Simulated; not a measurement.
# CHClGaNO (SMILES O=C=[N][GaH][Cl]): HF/6-31G(d) (spherical functions)

What is the vertical ionisation energy of CHClGaNO at HF/6-31G* (spherical functions)? 

The results are computed with an electronic-structure code.

153 further runs of the same task are left out: 153 set aside as unsound or not needed. Runs told in other sessions of the task aren't counted.

**1. Starting point**

CHClGaNO: 6 atoms, total charge 0, spin state singlet. As SMILES, `O=C=[N][GaH][Cl]`. Geometry: relaxed at PBE0-D4/def2-TZVP. This is one conformer, not always the lowest.

Bond lengths: O1–C2 1.163 Å, C2–N3 1.203 Å, N3–Ga4 1.824 Å, Ga4–Cl5 2.132 Å, Ga4–H6 1.540 Å. Angles: O1–C2–N3 176.4°, C2–N3–Ga4 142.4°, N3–Ga4–Cl5 115.2°, N3–Ga4–H6 121.8°, Cl5–Ga4–H6 123.0°.

**2. A single-point energy at HF/6-31G(d) (spherical functions)**

input.yaml

```yaml
crystal:
  periodic: [false, false, false]
  atoms:
    - {symbol: O, position_ang: [-0.700200, -2.626600, -0.696700]}
    - {symbol: C, position_ang: [-0.691800, -1.486000, -0.467600]}
    - {symbol: N, position_ang: [-0.756800, -0.304700, -0.247900]}
    - {symbol: Ga, position_ang: [0.248500, 1.124400, 0.275700]}
    - {symbol: Cl, position_ang: [2.297400, 0.694600, 0.677800]}
    - {symbol: H, position_ang: [-0.354900, 2.534400, 0.412700]}
basis:
  gaussian: {orbitals: 6-31G_st_-spherical.json}
hamiltonian: {xc: hf}
output: {orbitals: {seedname: orbitals}}
accuracy: high
```

The basis set 6-31G* is read from a file made from the Basis Set Exchange's data (not shown).

Started as:

```
$ dft run input.yaml --threads 1 --pin off --max-ram 3480MiB --events-out events.jsonl --progress --plain --runs-dir runs
```

The log of the run:

```text
Warning: RAYON_NUM_THREADS=1 ignored (pool sized by the plan → 1); use --threads N
Functional definition: HF
  name "HF"
  exchange = exact_x
  correlation = 0
1936 factors; integrals over basis functions are off by at most 5.4e-9 eV
mean field evaluation 1: about -69394.2220 eV, gradient 3.7e1 eV
mean field evaluation 2: about -69394.3354 eV, gradient 3.7e1 eV
mean field evaluation 4: about -69397.3198 eV, gradient 3.1e0 eV
mean field evaluation 8: about -69397.3574 eV, gradient 1.3e-1 eV
mean field evaluation 16: about -69397.3575 eV, gradient 1.3e-8 eV
mean field -69397.35747645 eV, -2550.3058480410 hartree, gradient 1.3e-8 eV, S^2 0.000000; 0 other end points of the search recorded, 0 dependent functions left out
reference -69397.35747645 eV, -2550.3058480410 hartree; 35, 35 occupied and 59, 59 virtual orbitals, 1936 factors
Total energy: -69397.35747645 eV, -2550.3058480410 hartree
```

It took 3.3 s on 1 thread of Arm Neoverse V2, shared host; peak memory 0.29 GiB.

**3. The doublet cation**

molecule.yaml

```yaml
crystal:
  periodic: [false, false, false]
  atoms:
    - {symbol: O, position_ang: [-0.700200, -2.626600, -0.696700]}
    - {symbol: C, position_ang: [-0.691800, -1.486000, -0.467600]}
    - {symbol: N, position_ang: [-0.756800, -0.304700, -0.247900]}
    - {symbol: Ga, position_ang: [0.248500, 1.124400, 0.275700]}
    - {symbol: Cl, position_ang: [2.297400, 0.694600, 0.677800]}
    - {symbol: H, position_ang: [-0.354900, 2.534400, 0.412700]}
basis:
  gaussian:
    orbitals: 6-31G_st_-spherical.json
total_charge: 1
magnetization:
  spin_polarized: true
  initial_magnetization: 1
hamiltonian:
  xc: hf
accuracy: high
output: {orbitals: {seedname: orbitals}}
```

The basis set 6-31G* is read from a file made from the Basis Set Exchange's data (not shown).

Started as:

```
$ dft run molecule.yaml --threads 1 --pin off --max-ram 3480MiB --events-out events.jsonl --progress --plain --runs-dir runs
```

The log of the run, shortened:

```text
Warning: RAYON_NUM_THREADS=1 ignored (pool sized by the plan → 1); use --threads N
[... 2 set-up lines as earlier in the session ...]
[...]
1935 factors; integrals over basis functions are off by at most 5.4e-9 eV
[...]
mean field -69387.31530435 eV, -2549.9368050233 hartree, gradient 3.6e-8 eV, S^2 0.918090; 6 other end points of the search recorded, 0 dependent functions left out
reference -69387.31530435 eV, -2549.9368050233 hartree; 35, 34 occupied and 59, 60 virtual orbitals, 1935 factors
Total energy: -69387.31530435 eV, -2549.9368050233 hartree
```

Run time: 38 s. Hardware: 1 thread of Arm Neoverse V2, shared host; peak memory 0.61 GiB.

**4. What came out**

At HF/6-31G* (spherical functions):

| quantity | value |
| --- | --- |
| singlet CHClGaNO: total energy | -2550.30585 Eh |
| singlet CHClGaNO: HOMO energy | -12.10 eV |
| singlet CHClGaNO: LUMO energy | 0.97 eV |
| singlet CHClGaNO: HOMO–LUMO gap | 13.08 eV |
| doublet cation: total energy | -2549.93681 Eh |
| doublet cation: HOMO energy (highest over α and β) | -17.09 eV |
| doublet cation: LUMO energy (lowest over α and β) | -8.04 eV |
| doublet cation: ⟨S²⟩ | 0.918 |
| vertical ionisation energy (to the doublet cation) | 10.042 eV |

In words: Removing an electron at fixed nuclei costs 10.04 eV (969 kJ/mol). −ε(HOMO) before ionisation, 12.10 eV, is 2.06 eV above this ionisation energy. ⟨S²⟩ (doublet cation) is 0.92 where a pure doublet has 0.75: the reference is spin-contaminated.
